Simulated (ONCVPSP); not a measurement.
**An ONCV potential for rubidium, from input to tests**

Task: generate the file, and judge it by its errors in other configurations, its logarithmic derivatives, its ghosts and its cutoff.

Method: ONCVPSP 4.0.1, PBE, scalar-relativistic.

### 1 Settings

The settings as typed:

| Item | Value |
| --- | --- |
| element | rubidium (Rb, Z = 37) |
| type | optimised norm-conserving Vanderbilt (ONCV) |
| frozen core | [Ar] 3d10 |
| valence charge | 9 |
| reference configuration | 4s2 4p6 5s1 |
| partial waves | 4s+5s: rc 2.10 bohr, ncon 3, nbas 6, qcut 5.8 1/bohr, 2 projectors; 4p: rc 2.30 bohr, ncon 4, nbas 9, qcut 5.7 1/bohr, 2 projectors, debl 1.9 Ha; d scattering state at 0.08 Ha: rc 1.75 bohr, ncon 3, nbas 7, qcut 6.3 1/bohr, 3 projectors, debl 0.5 Ha |
| local potential | polynomial inside 1.25 bohr (lpopt 5, dvloc0 1 Ha) |
| core correction | not asked for |

The outer shells as boxes (Hund's rule for the drawing; the calculation is spin-unpolarised):

```
[Ar] core
3d [↑↓][↑↓][↑↓][↑↓][↑↓]
4s [↑↓]
4p [↑↓][↑↓][↑↓]
5s [↑ ]
```

An earlier all-electron run gives the scale for the radii.

All-electron outer shells of the reference configuration (PBE, scalar-relativistic, ld1.x):

```csv
shell,level (eV),outermost node (bohr),outermost maximum (bohr)
3d,-103.96,–,0.39
4s,-31.89,0.62,1.25
4p,-15.96,0.64,1.42
5s,-2.23,1.79,4.38
5p,-0.75,2.21,6.21
```

### 2 Generation

The input, Rb.dat:

```
# ATOM AND REFERENCE CONFIGURATION
# atsym  z   nc   nv     iexc    psfile
  Rb 37.00    6    3        4      upf
#
#   n    l    f
    1    0    2.00
    2    0    2.00
    2    1    6.00
    3    0    2.00
    3    1    6.00
    3    2   10.00
    4    0    2.00
    4    1    6.00
    5    0    1.00
#
# PSEUDOPOTENTIAL AND OPTIMIZATION
# lmax
    2
#
#   l,   rc,      ep,       ncon, nbas, qcut
    0    2.10    0.00    3    6    5.80
    1    2.30    0.00    4    9    5.70
    2    1.75    0.08    3    7    6.30
#
# LOCAL POTENTIAL
# lloc, lpopt,  rc(5),   dvloc0
    4    5    1.25    1.00
#
# VANDERBILT-KLEINMAN-BYLANDER PROJECTORs
# l, nproj, debl
    0    2    0.30
    1    2    1.90
    2    3    0.50
#
# MODEL CORE CHARGE
# icmod, fcfact, rcfact
    0    0.00    0.00
#
# LOG DERIVATIVE ANALYSIS
# epsh1, epsh2, depsh
   -3.00    5.00    0.02
#
# OUTPUT GRID
# rlmax, drl
    6.00    0.01
#
# TEST CONFIGURATIONS
# ncnf
    4
# nvcnf
#   n    l    f
    3
    4    0    2.00
    4    1    6.00
    5    0    0.00
#
    3
    4    0    2.00
    4    1    6.00
    5    0    0.50
#
    4
    4    0    2.00
    4    1    6.00
    5    0    0.00
    5    1    1.00
#
    3
    4    0    1.00
    4    1    6.00
    5    0    1.00
#
```

On the command line:

```bash
oncvpsp.x < Rb.dat > Rb.out
```

Output in Rb.out (without the consistency checks and plot data):

```text
ONCVPSP  (Optimized Norm-Conservinng Vanderbilt PSeudopotential)
scalar-relativistic version 4.0.1

#   n    l    f        energy (Ha)
    1    0    2.00    -5.5248264E+02
    2    0    2.00    -7.3801351E+01
    2    1    6.00    -6.5422763E+01
    3    0    2.00    -1.0951336E+01
    3    1    6.00    -8.2640281E+00
    3    2   10.00    -3.8205859E+00
    4    0    2.00    -1.1720689E+00
    4    1    6.00    -5.8667428E-01
    5    0    1.00    -8.2006474E-02

Reference configufation results
  iterations    26
  all-electron total energy (Ha)   -2.98119643D+03

Begin loop to  construct optimized pseudo wave functions
and semi-local pseudopoentials for all angular momenta

Calculating optimized projector #   1

 for l=   0

    Fraction of norm inside rc  0.889799
    Optimizing pswf for qcut=   5.80 a_B^-1,  ecut=  16.81 Ha
    Residual kinetic energy error=  2.03D-06 Ha

    Energy error per electron        Cutoff
         Ha          eV             Ha
         0.01000     0.27211        7.76
         0.00100     0.02721       10.82
         0.00010     0.00272       13.14
         0.00001     0.00027       15.08

Calculating optimized projector #   2

 for l=   0

    Fraction of norm inside rc  0.028670
    Optimizing pswf for qcut=   5.80 a_B^-1,  ecut=  16.81 Ha
    Residual kinetic energy error=  3.23D-07 Ha

    Energy error per electron        Cutoff
         Ha          eV             Ha
         0.01000     0.27211        1.89
         0.00100     0.02721        8.43
         0.00010     0.00272       11.50
         0.00001     0.00027       13.83

   Wellstate for l =  1  n =  6
     eigenvalue =   1.3133
     asymptotic potential =   1.8133
     half-point radius =  4.5447

Calculating optimized projector #   1

 for l=   1

    Fraction of norm inside rc  0.825794
    Optimizing pswf for qcut=   5.70 a_B^-1,  ecut=  16.25 Ha
    Residual kinetic energy error=  2.30D-07 Ha

    Energy error per electron        Cutoff
         Ha          eV             Ha
         0.01000     0.27211        4.90
         0.00100     0.02721        6.48
         0.00010     0.00272        7.87
         0.00001     0.00027       11.46

Calculating optimized projector #   2

 for l=   1

    Fraction of norm inside rc  0.143318
    Optimizing pswf for qcut=   5.70 a_B^-1,  ecut=  16.25 Ha
    Residual kinetic energy error=  4.24D-06 Ha

    Energy error per electron        Cutoff
         Ha          eV             Ha
         0.01000     0.27211        5.07
         0.00100     0.02721        6.84
         0.00010     0.00272       12.08
         0.00001     0.00027       15.27

   Wellstate for l =  2  n =  4
     eigenvalue =   0.0800
     asymptotic potential =   0.5800
     half-point radius =  7.0591

   Wellstate for l =  2  n =  5
     eigenvalue =   0.5800
     asymptotic potential =   1.0800
     half-point radius =  5.6323

   Wellstate for l =  2  n =  6
     eigenvalue =   1.0800
     asymptotic potential =   1.5800
     half-point radius =  6.1462

Calculating optimized projector #   1

 for l=   2

    Fraction of norm inside rc  0.127415
    Optimizing pswf for qcut=   6.31 a_B^-1,  ecut=  19.91 Ha
    Residual kinetic energy error=  1.56D-06 Ha

    Energy error per electron        Cutoff
         Ha          eV             Ha
         0.01000     0.27211        5.76
         0.00100     0.02721        9.53
         0.00010     0.00272       13.39
         0.00001     0.00027       16.86

Calculating optimized projector #   2

 for l=   2

    Fraction of norm inside rc  0.145628
    Optimizing pswf for qcut=   6.31 a_B^-1,  ecut=  19.91 Ha
    Residual kinetic energy error=  2.23D-05 Ha

    Energy error per electron        Cutoff
         Ha          eV             Ha
         0.01000     0.27211        6.95
         0.00100     0.02721       11.29
         0.00010     0.00272       16.38
         0.00001     0.00027       28.29

Calculating optimized projector #   3

 for l=   2

    Fraction of norm inside rc  0.111938
    Optimizing pswf for qcut=   6.31 a_B^-1,  ecut=  19.91 Ha
    Residual kinetic energy error=  1.05D-04 Ha

    Energy error per electron        Cutoff
         Ha          eV             Ha
         0.01000     0.27211        7.40
         0.00100     0.02721       11.70
         0.00010     0.00272       24.63
         0.00001     0.00027      101.48

Construct Vanderbilt / Kleinmman-Bylander projectors

B matrix Hermiticity error, ll=   0
   1   2    4.3704E-05

  Orthonormal projector coefficients  7.0023E+00  9.0275E-01

B matrix Hermiticity error, ll=   1
   1   2   -1.2467E-04

  Orthonormal projector coefficients  4.0093E+00  5.5239E-01

B matrix Hermiticity error, ll=   2
   1   2    1.5417E-05
   1   3   -2.9748E-05
   2   3    1.7506E-05

  Orthonormal projector coefficients -3.0279E+01  1.6570E+00  7.7042E-01

Pseudoatom total energy  -24.256107

Diagnostic tests using Vanderbilt-Kleinman-Bylander pseudopotentials
  1 or more projectors used as specified by nproj input data

   l    rcore       rmatch      e in        delta e   norm test  slope test

   0   2.1092679   2.1733098  -1.1720689   0.0000018   1.0000803   1.0000822
   0   2.1092679   2.1733098  -0.0820065   0.0000008   1.0000263   1.0000197

   1   2.3072861   2.3773403  -0.5866743  -0.0000009   1.0000504   1.0000558
   1   2.3072861   2.3773403   1.3133257   0.0000179   1.0001296   1.0001296

   2   1.7522430   1.8054449   0.0800000  -0.0000139   1.0000757   1.0000757
   2   1.7522430   1.8054449   0.5800000   0.0000508   1.0000240   1.0000240
   2   1.7522430   1.8054449   1.0800000   0.0001588   1.0000381   1.0000381

 Testing for bound ghosts
   n   l    E NL Schr. Eq   E Basis Diag.   E Cutoff

   1   0       -1.172067       -1.172064     28.72
   2   0       -0.082006       -0.000994     28.72

   2   1       -0.586675       -0.586633     74.34

       2                       -1.642754    111.50  WARNING - GHOST(-)

 Testing for highly-localized positive-energy ghosts
       l    <radius>/rc     E Basis Diag.   E Cutoff

       0        0.948757        4.077439     28.72  WARNING - GHOST(+)

Test configuration 0

   n   l     f        eae           eps        diff
   1   0  2.0000 -552.48263653
   2   0  2.0000  -73.80135132
   2   1  6.0000  -65.42276314
   3   0  2.0000  -10.95133622
   3   1  6.0000   -8.26402806
   3   2 10.0000   -3.82058588
   4   0  2.0000   -1.17206890   -1.17206706    1.85D-06
   4   1  6.0000   -0.58667428   -0.58667520   -9.17D-07
   5   0  1.0000   -0.08200647   -0.08200568    7.99D-07

    Total energies and differences
      AE_ref= -2.98119643D+03  AE_tst= -2.98119643D+03  dif=  0.00D+00
      PS_ref= -2.42561072D+01  PS_tst= -2.42561072D+01  dif= -5.33D-14
      PSP excitation error=  5.33D-14

Test configuration 1

   n   l     f        eae           eps        diff
   1   0  2.0000 -552.69541296
   2   0  2.0000  -74.01395381
   2   1  6.0000  -65.63535569
   3   0  2.0000  -11.16379316
   3   1  6.0000   -8.47646182
   3   2 10.0000   -4.03298005
   4   0  2.0000   -1.38291274   -1.38292466   -1.19D-05
   4   1  6.0000   -0.79564317   -0.79562951    1.37D-05

    Total energies and differences
      AE_ref= -2.98119643D+03  AE_tst= -2.98104379D+03  dif=  1.53D-01
      PS_ref= -2.42561072D+01  PS_tst= -2.41034628D+01  dif=  1.53D-01
      PSP excitation error= -5.18D-06

Test configuration 2

   n   l     f        eae           eps        diff
   1   0  2.0000 -552.58119750
   2   0  2.0000  -73.89984079
   2   1  6.0000  -65.52125044
   3   0  2.0000  -11.04976564
   3   1  6.0000   -8.36244902
   3   2 10.0000   -3.91899164
   4   0  2.0000   -1.26989415   -1.26989952   -5.37D-06
   4   1  6.0000   -0.68387366   -0.68387046    3.20D-06
   5   0  0.5000   -0.15144507   -0.15144388    1.19D-06

    Total energies and differences
      AE_ref= -2.98119643D+03  AE_tst= -2.98113843D+03  dif=  5.80D-02
      PS_ref= -2.42561072D+01  PS_tst= -2.41981031D+01  dif=  5.80D-02
      PSP excitation error= -2.09D-06

Test configuration 3

   n   l     f        eae           eps        diff
   1   0  2.0000 -552.53605803
   2   0  2.0000  -73.85480499
   2   1  6.0000  -65.47618022
   3   0  2.0000  -11.00483281
   3   1  6.0000   -8.31750768
   3   2 10.0000   -3.87404476
   4   0  2.0000   -1.22503475   -1.22501443    2.03D-05
   4   1  6.0000   -0.63853642   -0.63850857    2.78D-05
   5   1  1.0000   -0.04943380   -0.04943430   -4.90D-07

    Total energies and differences
      AE_ref= -2.98119643D+03  AE_tst= -2.98114058D+03  dif=  5.59D-02
      PS_ref= -2.42561072D+01  PS_tst= -2.42002537D+01  dif=  5.59D-02
      PSP excitation error=  4.07D-06

Test configuration 4

   n   l     f        eae           eps        diff
   1   0  2.0000 -553.01170981
   2   0  2.0000  -74.32382886
   2   1  6.0000  -65.94554377
   3   0  2.0000  -11.46861782
   3   1  6.0000   -8.78083949
   3   2 10.0000   -4.33608565
   4   0  1.0000   -1.61245916   -1.61505129   -2.59D-03
   4   1  6.0000   -1.00026652   -1.00181668   -1.55D-03
   5   0  1.0000   -0.29902345   -0.29909682   -7.34D-05

    Total energies and differences
      AE_ref= -2.98119643D+03  AE_tst= -2.97980969D+03  dif=  1.39D+00
      PS_ref= -2.42561072D+01  PS_tst= -2.28679814D+01  dif=  1.39D+00
      PSP excitation error= -1.39D-03
```

Run time: 5 s. Hardware: 1 thread, shared host.

Partial waves on a coarse radial grid (AE all-electron, PS pseudo):

```csv
r (bohr),4s AE,4s PS
0.115,0.3006,0.0745
0.230,-0.1000,0.1541
0.345,-0.4591,0.2423
0.460,-0.4066,0.3402
0.575,-0.1239,0.4457
0.690,0.2094,0.5538
0.805,0.4999,0.6574
0.920,0.7153,0.7489
1.035,0.8537,0.8212
1.150,0.9259,0.8692
1.265,0.9460,0.8905
1.380,0.9278,0.8853
1.495,0.8836,0.8565
1.610,0.8232,0.8088
1.725,0.7540,0.7480
1.840,0.6816,0.6798
1.955,0.6096,0.6093
2.070,0.5406,0.5406
2.185,0.4761,0.4760
2.300,0.4168,0.4168
2.415,0.3632,0.3632
2.530,0.3152,0.3152
2.645,0.2727,0.2726
2.760,0.2352,0.2351
2.875,0.2023,0.2023
2.990,0.1737,0.1737
```

### 3 Transferability, from the output's test configurations

The tests as a table, with energies relative to 4s2 4p6 5s1.

| valence configuration | charge | ΔE all-electron (eV) | error AE − PS (meV) |
| --- | --- | --- | --- |
| 4s2 4p6 5s0 | +1 | 4.154 | -0.1 |
| 4s2 4p6 5s0.5 | +0.5 | 1.578 | -0.1 |
| 4s2 4p6 5s0 5p1 | 0 | 1.520 | +0.1 |
| 4s1 4p6 5s1 | +1 | 37.735 | -38 |

### 4 Scattering by logarithmic derivatives

Taken from the files of the generation run. The phase is arctan(r·R′/R) of the radial function R, unwrapped, with energies in Ha. A pole is an energy at which the radial function vanishes at the test radius. The pseudo phase is shifted by a multiple of π to meet the all-electron one at the reference energy. Levels narrower than the energy grid can be missing from the poles. The last column is the largest difference on the grid between −0.5 and +0.5 Ha.

| channel | radius (bohr) | reference (Ha) | poles AE | poles PS | window around the reference with phases within 0.05 rad (Ha) | largest difference near zero (rad) |
| --- | --- | --- | --- | --- | --- | --- |
| s | 2.13 | -0.08 | -0.76, 4.68 | -0.76, 3.90 | below 3.8 | 0.000 |
| p | 2.34 | -0.59 | -0.17, 4.18 | -0.17, 4.08 | the whole range | 0.000 |
| d | 1.77 | 0.08 | 2.59 | -1.84, 2.59 | -1.8 to 5.0 | 0.000 |

Phases (rad) along the scan:

| E (Ha) | p AE | p PS | d AE | d PS |
| --- | --- | --- | --- | --- |
| -2.98 | 1.329 | 1.329 | 1.270 | 4.402 |
| -2.54 | 1.294 | 1.294 | 1.231 | 4.365 |
| -2.10 | 1.238 | 1.238 | 1.181 | 4.311 |
| -1.66 | 1.130 | 1.130 | 1.108 | 1.115 |
| -1.22 | 0.805 | 0.805 | 0.993 | 0.994 |
| -0.78 | -0.756 | -0.756 | 0.785 | 0.785 |
| -0.34 | -1.475 | -1.475 | 0.358 | 0.358 |
| 0.10 | -1.677 | -1.677 | -0.368 | -0.368 |
| 0.54 | -1.837 | -1.837 | -0.939 | -0.938 |
| 0.98 | -2.112 | -2.113 | -1.220 | -1.220 |
| 1.42 | -3.005 | -3.005 | -1.370 | -1.370 |
| 1.86 | -4.098 | -4.099 | -1.464 | -1.464 |
| 2.30 | -4.418 | -4.419 | -1.533 | -1.532 |
| 2.74 | -4.545 | -4.547 | -1.589 | -1.589 |
| 3.18 | -4.616 | -4.619 | -1.642 | -1.641 |
| 3.62 | -4.664 | -4.669 | -1.698 | -1.696 |
| 4.06 | -4.703 | -4.711 | -1.767 | -1.761 |
| 4.50 | -4.738 | -4.752 | -1.868 | -1.853 |
| 4.94 | -4.774 | -4.802 | -2.050 | -2.003 |

### 5 Convergence and ghost test

Read off the output, the cutoffs (Ha) at which the residual kinetic energy of the hardest occupied pseudo-wave falls to 1 and 0.1 mHa per electron: 11 Ha and 13 Ha.

The program's own ghost test: GHOST(-) flagged for d at -44.7 eV; GHOST(+) flagged for s at 111.0 eV.

Cutoff (Ha) at which the first wave of each channel reaches a given error (Ha per electron):

```
  error     s     p     d
1.0e-02   7.8   4.9   5.8
3.2e-03   9.4   5.8   7.6
1.0e-03  10.8   6.5   9.5
3.2e-04  12.1   7.2  11.5
1.0e-04  13.1   7.9  13.4
3.2e-05  14.1   9.3  15.2
1.0e-05  15.1  11.5  16.9
```

### 6 What came out

| quantity | value |
| --- | --- |
| cutoffs for 1 and 0.1 mHa per electron, occupied waves | 11 Ha and 13 Ha |
| bound ghosts | d at -44.70 eV |
| GHOST(+) flags | s at 111 eV |
| largest test error (AE − PS) | -38 meV, for 4s1 4p6 5s1 |
| largest phase difference near zero energy, channels read | 0.000 rad |

In words: A bound ghost (d) makes it unfit for use: electrons can fall into a state that the atom doesn't have. The worst unpolarised test, 4s1 4p6 5s1, is off by 38 meV on 37.7 eV; by total energies transferability rates as fair. It counts as soft on the atom at that tolerance, with 11 Ha needed at the looser tolerance. At the looser tolerance the 4s wave is the slowest; 5s needs 8 Ha. Near zero energy the phases of the channels with partial waves agree within 0.001 rad. The pseudo curves have a pole with no partner nearby in the atom's: d at -1.84 Ha. The program also flags highly localised states, GHOST(+) (s). All of this concerns the isolated atom, not yet a solid.
